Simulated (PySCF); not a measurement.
# C2H5BCl2 (SMILES ClBCCCl) at M06-2X/6-31G(d) (spherical functions)

Aim: the vertical singlet–triplet gap of C2H5BCl2 at M06-2X/6-31G* (spherical functions), from 2 runs. The job is set up through a Python script.

Program for the calculation: PySCF 2.14.0.

### 1 The molecule

C2H5BCl2: 10 atoms, total charge 0, spin state singlet. SMILES: `ClBCCCl`. Geometry: relaxed at GFN2-xTB. This is one conformer, not always the lowest.

Bond lengths: Cl1–B2 1.688 Å, B2–C3 1.584 Å, C3–C4 1.521 Å, C4–Cl5 1.791 Å, B2–H6 1.174 Å, C3–H7 1.094 Å, C3–H8 1.094 Å, C4–H9 1.090 Å, C4–H10 1.090 Å. Some angles: Cl1–B2–C3 121.1°, B2–C3–C4 115.8°, C3–C4–Cl5 110.8°, Cl1–B2–H6 118.7°, C3–B2–H6 120.2°, B2–C3–H7 108.8°, B2–C3–H8 109.1°, C4–C3–H7 108.9°, C4–C3–H8 108.9°, C3–C4–H9 111.5°.

### 2 A single-point energy at M06-2X/6-31G(d) (spherical functions)

Input file job.py:

```python
from pyscf import gto, dft

mol = gto.M(
    atom=[
    ('Cl', (-1.922060, -0.242990, 1.508360)),
    ('B', (-0.243160, -0.410940, 1.460330)),
    ('C', (0.573610, -0.097780, 0.140070)),
    ('C', (-0.251940, 0.340600, -1.060190)),
    ('Cl', (0.798560, 0.653090, -2.476170)),
    ('H', (0.314900, -0.773390, 2.427250)),
    ('H', (1.317850, 0.674090, 0.359430)),
    ('H', (1.159900, -0.979660, -0.135460)),
    ('H', (-0.959550, -0.431470, -1.362900)),
    ('H', (-0.788100, 1.268440, -0.860720)),
],
    max_memory=1860,
    basis='6-31g*',
    spin=0,
    verbose=3,
)

calc0 = dft.RKS(mol)
calc0.xc = 'm06-2x'
calc0.conv_tol = 1e-10
calc0.grids.level = 1
calc0.kernel()
if not calc0.converged:
    calc0 = calc0.newton().run(calc0.mo_coeff, calc0.mo_occ)

e_final = calc0.e_tot
print(f'total energy: {e_final:.8f} hartree')
```

On the command line:

```sh
$ OMP_NUM_THREADS=1 python job.py
```

The program printed:

```text
converged SCF energy = -1024.3730165439
total energy: -1024.37301654 hartree
```

Wall time 8.1 s (1 thread of Arm Neoverse V1, shared host); peak memory 0.33 GiB.

### 3 The triplet

Input file run.py:

```python
from pyscf import gto, dft

mol = gto.M(
    atom='''
Cl  -1.922060  -0.242990   1.508360
B   -0.243160  -0.410940   1.460330
C    0.573610  -0.097780   0.140070
C   -0.251940   0.340600  -1.060190
Cl   0.798560   0.653090  -2.476170
H    0.314900  -0.773390   2.427250
H    1.317850   0.674090   0.359430
H    1.159900  -0.979660  -0.135460
H   -0.959550  -0.431470  -1.362900
H   -0.788100   1.268440  -0.860720
''',
    spin=2,
    max_memory=1860,
    verbose=4,
    basis='6-31g*',
)

ks = dft.UKS(mol, xc='m06-2x')
ks.conv_tol = 1e-10
ks.grids.level = 1
ks.kernel()
if not ks.converged:
    ks = ks.newton().run(ks.mo_coeff, ks.mo_occ)

etot = ks.e_tot
print('E = %.10f Eh' % etot)
```

On the command line:

```sh
$ OMP_NUM_THREADS=1 python run.py
```

The program printed:

```text
PySCF version 2.14.0

[... 66 lines left out ...]
[... the frontier-level lines of each cycle are left out ...]
[... 11 lines left out ...]
[... 11 lines left out ...]
[... 11 lines left out ...]
[... 11 lines left out ...]
[... 11 lines left out ...]
[... 5 lines left out ...]

cycle= 13 E= -1024.17759370333  delta_E= -1.02e-09  |g|= 9.16e-06  |ddm|= 9.45e-05


cycle= 14 E= -1024.17759370344  delta_E= -1.04e-10  |g|= 6.04e-06  |ddm|= 2.77e-05


cycle= 15 E= -1024.1775937035  delta_E= -6.14e-11  |g|= 2.6e-06  |ddm|= 2.39e-05


Extra cycle  E= -1024.1775937035  delta_E= -2.73e-12  |g|= 2.25e-06  |ddm|= 6.49e-06
converged SCF energy = -1024.1775937035  <S^2> = 2.0047737  2S+1 = 3.0031808
E = -1024.1775937035 Eh
```

It took 19 s on 1 thread of Arm Neoverse V1, shared host; peak memory 0.34 GiB.

### 4 Summary of results

At M06-2X/6-31G* (spherical functions):

```
                                        quantity           value
                           singlet: total energy  -1024.37302 Eh
                          singlet: dipole moment          1.60 D
                            singlet: HOMO energy        -9.41 eV
                            singlet: LUMO energy        -0.30 eV
                          singlet: HOMO–LUMO gap         9.11 eV
                           triplet: total energy  -1024.17759 Eh
                          triplet: dipole moment          0.54 D
     triplet: HOMO energy (highest over α and β)        -4.32 eV
                                   triplet: ⟨S²⟩           2.005
vertical energy of the triplet above the singlet        5.318 eV
```

At this shape the triplet lies 5.32 eV (123 kcal/mol) above the singlet. Mulliken charges (triplet) run from -0.44 on C4 to +0.23 on H10.
